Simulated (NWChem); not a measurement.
|  | SMILES | formula | geometry optimised at |
|---|---|---|---|
| A | [SiH3]Cl | SiH3Cl | PBE0/def2-SVP |
| B | O=S(=O)=O | SO3 | PBE0/def2-SVP |
| C | CN(C)C=O | C3H7NO | B3LYP/6-31G* (spherical d) |
| D | C(C#C)CC | C5H8 | PBE0/def2-SVP |

Task: Rank by dipole moment, lowest first, as NWChem gives it at B3LYP/3-21G. Flexible species stand in one conformer each, which need not be the lowest.

Result: B (0.00 D), D (0.77 D), A (2.32 D), C (3.67 D)
